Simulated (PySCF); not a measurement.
# HgP (quartet): changing the method

Aim: see what other levels and later steps give for HgP (quartet).

Program: PySCF 2.14.0. Level of theory: method and basis as typed in the scripts. These are calculated values, not measurements.

7 further runs of the same task are left out: 2 for a known fault of the program, 5 that didn't finish.

## Step 1: The starting structure

HgP (quartet): 2 atoms, charge 0, spin multiplicity 4.

Bond lengths: Hg1–P2 2.440 Å.

## Step 2: The run that the others are compared with

Input file input.py:

```python
from pyscf import gto, scf, mp

mol = gto.M(
    atom='Hg 0 0 0; P 0 0 2.44',
    basis='jorge-dzp',
    charge=0,
    spin=3,
    symmetry=True,
    verbose=3,
)
mf = scf.UHF(mol)
mf.kernel()
mp.MP2(mf).kernel()
mf.dip_moment()
print('orbital energies (hartree):', [e[max(0, n-3):n+3].round(4) for e, n in zip(mf.mo_energy, mol.nelec)])
```

Started as:

```console
$ OMP_NUM_THREADS=1 python input.py
```

Standard output:

```text
converged SCF energy = -18729.4792670632  <S^2> = 3.7709839  2S+1 = 4.0104782
E(UMP2) = -18730.0474445292  E_corr = -0.568177466045322
E(SCS-UMP2) = -18729.997792847  E_corr = -0.518525783795515
Dipole moment(X, Y, Z, Debye):  0.00000,  0.00000, -1.73447
orbital energies (hartree): [array([-0.3717, -0.3717, -0.2406,  0.0355,  0.0355,  0.0819]), array([-0.6872, -0.5741, -0.3004,  0.0104,  0.0171,  0.0171])]
```

Wall time 4.8 s (1 thread of Arm Neoverse V1, shared host); peak memory 0.3 GiB.

It gives: E(SCF) = -18729.479267 Eh, E(MP2) − E(SCF) = -0.56818 Eh, ⟨S²⟩ = 3.771, μ = 1.73 D (of the SCF density).

No relativity is included for the heavy element. The bond length is a typed value, not an optimised one. The quartet is typed in the script; nothing here shows that it is the ground state.

## Step 3: Stability test

Edit 1 changes step after the SCF: mp2 → stability; point-group symmetry: on → off.

Edit input.py of step 2 so:

```diff
@@ -1,2 +1,2 @@
-from pyscf import gto, scf, mp
+from pyscf import gto, scf
 
@@ -7,3 +7,2 @@
     spin=3,
-    symmetry=True,
     verbose=3,
@@ -12,3 +11,3 @@
 mf.kernel()
-mp.MP2(mf).kernel()
+mf.stability(internal=True, external=True)
 mf.dip_moment()
```

Started as:

```console
$ OMP_NUM_THREADS=1 python input.py
```

Standard output:

```text
WARN: HOMO -0.227330022158393 >= LUMO -0.28935357493909

converged SCF energy = -18729.4792670631  <S^2> = 3.7709839  2S+1 = 4.0104782
<class 'pyscf.scf.uhf.UHF'> wavefunction is stable in the internal stability analysis
<class 'pyscf.scf.uhf.UHF'> wavefunction is stable in the real -> complex stability analysis
<class 'pyscf.scf.uhf.UHF'> wavefunction is stable in the UHF/UKS -> GHF/GKS stability analysis
Dipole moment(X, Y, Z, Debye): -0.00000,  0.00000, -1.73447
orbital energies (hartree): [array([-0.3717, -0.3717, -0.2406,  0.0355,  0.0355,  0.0819]), array([-0.6872, -0.5741, -0.3004,  0.0104,  0.0171,  0.0171])]
```

Wall time 11 s (1 thread of Arm Neoverse V1, shared host).

Result: E(SCF) = -18729.479267 Eh (no change), ⟨S²⟩ = 3.771, μ = 1.73 D, internal stable; real -> complex stable; UHF/UKS -> GHF/GKS stable.

## Step 4: Wb97x (UKS)

Edit 2 changes functional: none (Hartree–Fock) → wb97x; SCF type: UHF → UKS; step after the SCF: mp2 → analyze.

Input file input.py:

```python
from pyscf import gto, dft

mol = gto.M(
    atom='Hg 0 0 0; P 0 0 2.44',
    basis='jorge-dzp',
    charge=0,
    spin=3,
    symmetry=True,
    verbose=3,
)
mf = dft.UKS(mol, xc='wb97x')
mf.kernel()
mf.analyze()
print('orbital energies (hartree):', [e[max(0, n-3):n+3].round(4) for e, n in zip(mf.mo_energy, mol.nelec)])
```

Started as:

```console
$ OMP_NUM_THREADS=1 python input.py
```

Standard output:

```text
converged SCF energy = -18734.5911372586  <S^2> = 3.7578713  2S+1 = 4.0039337
TODO: total wave-function symmetry for Coov
alpha occupancy for each irrep:     A1  E1x  E1y  E2x  E2y  E3x  E3y
                                    23   11   11    0    0    0    0
beta  occupancy for each irrep:     A1  E1x  E1y  E2x  E2y  E3x  E3y
                                    22   10   10    0    0    0    0
**** MO energy ****
alpha MO #1 (A1 #1), energy= -2765.43253274458 occ= 1
alpha MO #2 (A1 #2), energy= -466.672857905899 occ= 1
alpha MO #3 (A1 #3), energy= -449.536032193997 occ= 1
alpha MO #4 (E1x #1), energy= -449.535955054078 occ= 1
alpha MO #5 (E1y #1), energy= -449.535955054078 occ= 1
alpha MO #6 (A1 #4), energy= -111.283037522026 occ= 1
alpha MO #7 (A1 #5), energy= -102.054780687728 occ= 1
alpha MO #8 (E1x #2), energy= -102.053578187242 occ= 1
alpha MO #9 (E1y #2), energy= -102.053578187242 occ= 1
alpha MO #10 (E2x #1), energy= -87.7233274493599 occ= 1
alpha MO #11 (E2y #1), energy= -87.7233274493599 occ= 1
alpha MO #12 (E1x #3), energy= -87.7228927842582 occ= 1
alpha MO #13 (E1y #3), energy= -87.7228927842582 occ= 1
alpha MO #14 (A1 #6), energy= -87.7228154965178 occ= 1
alpha MO #15 (A1 #7), energy= -77.0755300630562 occ= 1
alpha MO #16 (A1 #8), energy= -24.3773741225564 occ= 1
alpha MO #17 (E1x #4), energy= -20.4199723737087 occ= 1
alpha MO #18 (E1y #4), energy= -20.4199723737087 occ= 1
alpha MO #19 (A1 #9), energy= -20.4192328216382 occ= 1
alpha MO #20 (E2x #2), energy= -13.2382423727252 occ= 1
alpha MO #21 (E2y #2), energy= -13.2382423727252 occ= 1
alpha MO #22 (A1 #10), energy= -13.2379231051154 occ= 1
alpha MO #23 (E1x #5), energy= -13.2376408628068 occ= 1
alpha MO #24 (E1y #5), energy= -13.2376408628068 occ= 1
alpha MO #25 (A1 #11), energy= -6.65340352860774 occ= 1
alpha MO #26 (E3x #1), energy= -4.9285999406671 occ= 1
alpha MO #27 (E3y #1), energy= -4.9285999406671 occ= 1
alpha MO #28 (E2x #3), energy= -4.92808635670657 occ= 1
alpha MO #29 (E2y #3), energy= -4.92808635670657 occ= 1
alpha MO #30 (A1 #12), energy= -4.92803396104249 occ= 1
alpha MO #31 (E1x #6), energy= -4.92801445886294 occ= 1
alpha MO #32 (E1y #6), energy= -4.92801445886294 occ= 1
alpha MO #33 (E1x #7), energy= -4.81641902187684 occ= 1
alpha MO #34 (E1y #7), energy= -4.81641902187684 occ= 1
alpha MO #35 (A1 #13), energy= -4.81205957577432 occ= 1
alpha MO #36 (A1 #14), energy= -3.86691045076336 occ= 1
alpha MO #37 (A1 #15), energy= -2.58909468048843 occ= 1
alpha MO #38 (E1x #8), energy= -2.58403711930719 occ= 1
alpha MO #39 (E1y #8), energy= -2.58403711930719 occ= 1
alpha MO #40 (A1 #16), energy= -0.736637747694845 occ= 1
alpha MO #41 (E1x #9), energy= -0.590215404774429 occ= 1
alpha MO #42 (E1y #9), energy= -0.590215404774429 occ= 1
alpha MO #43 (A1 #17), energy= -0.585376461509368 occ= 1
alpha MO #44 (E2x #4), energy= -0.580064137270139 occ= 1
alpha MO #45 (E2y #4), energy= -0.580064137270139 occ= 1
alpha MO #46 (A1 #18), energy= -0.386724592930649 occ= 1
alpha MO #47 (E1x #10), energy= -0.346523154353086 occ= 1
alpha MO #48 (E1y #10), energy= -0.346523154353086 occ= 1
alpha MO #49 (A1 #19), energy= -0.244331054838767 occ= 1
alpha MO #50 (E1x #11), energy= 0.0389612572588165 occ= 0
alpha MO #51 (E1y #11), energy= 0.0389612572588165 occ= 0
alpha MO #52 (A1 #20), energy= 0.0812239014723861 occ= 0
alpha MO #53 (A1 #21), energy= 0.152571790324275 occ= 0
alpha MO #54 (A1 #22), energy= 0.467528875216089 occ= 0
alpha MO #55 (E1x #12), energy= 0.497090304841805 occ= 0
alpha MO #56 (E1y #12), energy= 0.497090304841805 occ= 0
alpha MO #57 (A1 #23), energy= 0.518388221788369 occ= 0
alpha MO #58 (E2x #5), energy= 0.538695822431676 occ= 0
alpha MO #59 (E2y #5), energy= 0.538695822431676 occ= 0
alpha MO #60 (E1x #13), energy= 0.540915597960507 occ= 0
alpha MO #61 (E1y #13), energy= 0.540915597960507 occ= 0
alpha MO #62 (A1 #24), energy= 0.568474620622085 occ= 0
alpha MO #63 (E1x #14), energy= 1.46590398625527 occ= 0
alpha MO #64 (E1y #14), energy= 1.46590398625527 occ= 0
alpha MO #65 (A1 #25), energy= 1.60263859904349 occ= 0
alpha MO #66 (E2x #6), energy= 1.61413135333029 occ= 0
alpha MO #67 (E2y #6), energy= 1.61413135333029 occ= 0
alpha MO #68 (E1x #15), energy= 1.66141197932778 occ= 0
alpha MO #69 (E1y #15), energy= 1.66141197932778 occ= 0
alpha MO #70 (A1 #26), energy= 1.75655536781823 occ= 0
alpha MO #71 (E2x #7), energy= 1.76711462836796 occ= 0
alpha MO #72 (E2y #7), energy= 1.76711462836796 occ= 0
alpha MO #73 (E3x #2), energy= 1.7699758126027 occ= 0
alpha MO #74 (E3y #2), energy= 1.7699758126027 occ= 0
alpha MO #75 (E1x #16), energy= 1.77997297247788 occ= 0
alpha MO #76 (E1y #16), energy= 1.77997297247788 occ= 0
alpha MO #77 (A1 #27), energy= 1.90284433764984 occ= 0
alpha MO #78 (E1x #17), energy= 3.02929630717033 occ= 0
alpha MO #79 (E1y #17), energy= 3.02929630717033 occ= 0
alpha MO #80 (A1 #28), energy= 3.14124909741017 occ= 0
alpha MO #81 (A1 #29), energy= 19.5352003365952 occ= 0
alpha MO #82 (A1 #30), energy= 125.805253753358 occ= 0
alpha MO #83 (A1 #31), energy= 647.146088543468 occ= 0
alpha MO #84 (A1 #32), energy= 6061.5935594892 occ= 0
beta  MO #1 (A1 #1), energy= -2765.43235053657 occ= 1
beta  MO #2 (A1 #2), energy= -466.672617388231 occ= 1
beta  MO #3 (E1x #1), energy= -449.535817295339 occ= 1
beta  MO #4 (E1y #1), energy= -449.535817295339 occ= 1
beta  MO #5 (A1 #3), energy= -449.535642403243 occ= 1
beta  MO #6 (A1 #4), energy= -111.282809217351 occ= 1
beta  MO #7 (A1 #5), energy= -102.054568743147 occ= 1
beta  MO #8 (E1x #2), energy= -102.053387090814 occ= 1
beta  MO #9 (E1y #2), energy= -102.053387090814 occ= 1
beta  MO #10 (E2x #1), energy= -87.7231155259452 occ= 1
beta  MO #11 (E2y #1), energy= -87.7231155259452 occ= 1
beta  MO #12 (E1x #3), energy= -87.7226895809977 occ= 1
beta  MO #13 (E1y #3), energy= -87.7226895809977 occ= 1
beta  MO #14 (A1 #6), energy= -87.7225494483464 occ= 1
beta  MO #15 (A1 #7), energy= -77.0652712302599 occ= 1
beta  MO #16 (A1 #8), energy= -24.3768486884316 occ= 1
beta  MO #17 (E1x #4), energy= -20.4194496688673 occ= 1
beta  MO #18 (E1y #4), energy= -20.4194496688673 occ= 1
beta  MO #19 (A1 #9), energy= -20.4187212729067 occ= 1
beta  MO #20 (E2x #2), energy= -13.2377631570771 occ= 1
beta  MO #21 (E2y #2), energy= -13.2377631570771 occ= 1
beta  MO #22 (A1 #10), energy= -13.2373196318185 occ= 1
beta  MO #23 (E1x #5), energy= -13.2371788898518 occ= 1
beta  MO #24 (E1y #5), energy= -13.2371788898518 occ= 1
beta  MO #25 (A1 #11), energy= -6.64554930267634 occ= 1
beta  MO #26 (E3x #1), energy= -4.9280000042152 occ= 1
beta  MO #27 (E3y #1), energy= -4.9280000042152 occ= 1
beta  MO #28 (E2x #3), energy= -4.92756797675135 occ= 1
beta  MO #29 (E2y #3), energy= -4.92756797675135 occ= 1
beta  MO #30 (E1x #6), energy= -4.92745571235888 occ= 1
beta  MO #31 (E1y #6), energy= -4.92745571235888 occ= 1
beta  MO #32 (A1 #12), energy= -4.9274475844402 occ= 1
beta  MO #33 (E1x #7), energy= -4.80144784988161 occ= 1
beta  MO #34 (E1y #7), energy= -4.80144784988161 occ= 1
beta  MO #35 (A1 #13), energy= -4.80062672750481 occ= 1
beta  MO #36 (A1 #14), energy= -3.86384457463467 occ= 1
beta  MO #37 (A1 #15), energy= -2.58433113690048 occ= 1
beta  MO #38 (E1x #8), energy= -2.58152439573617 occ= 1
beta  MO #39 (E1y #8), energy= -2.58152439573617 occ= 1
beta  MO #40 (A1 #16), energy= -0.64593741035712 occ= 1
beta  MO #41 (E1x #9), energy= -0.583235000634052 occ= 1
beta  MO #42 (E1y #9), energy= -0.583235000634052 occ= 1
beta  MO #43 (E2x #4), energy= -0.578450407474378 occ= 1
beta  MO #44 (E2y #4), energy= -0.578450407474378 occ= 1
beta  MO #45 (A1 #17), energy= -0.545770817002281 occ= 1
beta  MO #46 (A1 #18), energy= -0.328182436015869 occ= 1
beta  MO #47 (E1x #10), energy= -0.043495855709494 occ= 0
beta  MO #48 (E1y #10), energy= -0.043495855709494 occ= 0
beta  MO #49 (A1 #19), energy= -0.0364028035396222 occ= 0
beta  MO #50 (E1x #11), energy= 0.0629398285150713 occ= 0
beta  MO #51 (E1y #11), energy= 0.0629398285150713 occ= 0
beta  MO #52 (A1 #20), energy= 0.09681443402404 occ= 0
beta  MO #53 (A1 #21), energy= 0.162691923526364 occ= 0
beta  MO #54 (A1 #22), energy= 0.481268799898405 occ= 0
beta  MO #55 (E1x #12), energy= 0.520501113040181 occ= 0
beta  MO #56 (E1y #12), energy= 0.520501113040181 occ= 0
beta  MO #57 (A1 #23), energy= 0.537625912171045 occ= 0
beta  MO #58 (E1x #13), energy= 0.623927498517765 occ= 0
beta  MO #59 (E1y #13), energy= 0.623927498517765 occ= 0
beta  MO #60 (A1 #24), energy= 0.640526012612893 occ= 0
beta  MO #61 (E2x #5), energy= 0.651083627548675 occ= 0
beta  MO #62 (E2y #5), energy= 0.651083627548675 occ= 0
beta  MO #63 (E1x #14), energy= 1.47003956404669 occ= 0
beta  MO #64 (E1y #14), energy= 1.47003956404669 occ= 0
beta  MO #65 (A1 #25), energy= 1.61456527144441 occ= 0
beta  MO #66 (E2x #6), energy= 1.61645842681107 occ= 0
beta  MO #67 (E2y #6), energy= 1.61645842681107 occ= 0
beta  MO #68 (E1x #15), energy= 1.66798660619781 occ= 0
beta  MO #69 (E1y #15), energy= 1.66798660619781 occ= 0
beta  MO #70 (A1 #26), energy= 1.76167155962527 occ= 0
beta  MO #71 (E2x #7), energy= 1.76998068990094 occ= 0
beta  MO #72 (E2y #7), energy= 1.76998068990094 occ= 0
beta  MO #73 (E3x #2), energy= 1.77090688390615 occ= 0
beta  MO #74 (E3y #2), energy= 1.77090688390615 occ= 0
beta  MO #75 (E1x #16), energy= 1.78451028864872 occ= 0
beta  MO #76 (E1y #16), energy= 1.78451028864872 occ= 0
beta  MO #77 (A1 #27), energy= 1.91297883988634 occ= 0
beta  MO #78 (E1x #17), energy= 3.06670118205451 occ= 0
beta  MO #79 (E1y #17), energy= 3.06670118205451 occ= 0
beta  MO #80 (A1 #28), energy= 3.16597255989524 occ= 0
beta  MO #81 (A1 #29), energy= 19.5543235938658 occ= 0
beta  MO #82 (A1 #30), energy= 125.819012382201 occ= 0
beta  MO #83 (A1 #31), energy= 647.152671826989 occ= 0
beta  MO #84 (A1 #32), energy= 6061.59380462697 occ= 0
 ** Mulliken pop alpha/beta on meta-lowdin orthogonal AOs **
 ** Mulliken atomic charges   ( Nelec_alpha | Nelec_beta ) **
charge of  0Hg =      0.39800  (    40.02046     39.58153 )
charge of  1P =     -0.39800  (     8.97954      6.41847 )
Dipole moment(X, Y, Z, Debye):  0.00000,  0.00000, -1.42441
orbital energies (hartree): [array([-0.3465, -0.3465, -0.2443,  0.039 ,  0.039 ,  0.0812]), array([-0.5785, -0.5458, -0.3282, -0.0435, -0.0435, -0.0364])]
```

Run time: 21 s. Hardware: 1 thread of Arm Neoverse V1, shared host; peak memory 0.33 GiB.

This run: E(SCF) = -18734.591137 Eh, ⟨S²⟩ = 3.758, μ = 1.42 D.

## Step 5: RHF

Edit 3 changes SCF type: UHF → RHF.

Input file input.py:

```python
from pyscf import gto, scf, mp

mol = gto.M(
    atom='Hg 0 0 0; P 0 0 2.44',
    basis='jorge-dzp',
    charge=0,
    spin=3,
    symmetry=True,
    verbose=3,
)
mf = scf.RHF(mol)
mf.kernel()
mp.MP2(mf).kernel()
mf.dip_moment()
print('orbital energies (hartree):', mf.mo_energy[..., max(0, mol.nelec[1]-3):mol.nelec[0]+3].round(4))
```

Started as:

```console
$ OMP_NUM_THREADS=1 python input.py
```

Standard output:

```text
converged SCF energy = -18729.4739863644

WARN: RMP2 method does not support ROHF method. ROHF object is converted to UHF object and UMP2 method is called.

E(UMP2) = -18730.0459362479  E_corr = -0.57194988345745
E(SCS-UMP2) = -18729.9965418848  E_corr = -0.522555520415236
Dipole moment(X, Y, Z, Debye):  0.00000,  0.00000, -1.85751
orbital energies (hartree): [-0.6877 -0.6457 -0.3435 -0.1493 -0.1493 -0.1127  0.0483  0.0483  0.0948]
```

Run time: 4.8 s. Hardware: 1 thread of Arm Neoverse V1, shared host.

Outcome: E(SCF) = -18729.473986 Eh (+0.1437 eV from the base), E(MP2) − E(SCF) = -0.57195 Eh, μ = 1.86 D (of the SCF density).

On these ROHF orbitals the MP2 class gives a UMP2 expression without the singles term, not ROMP2.

[end of part 1 of 2]
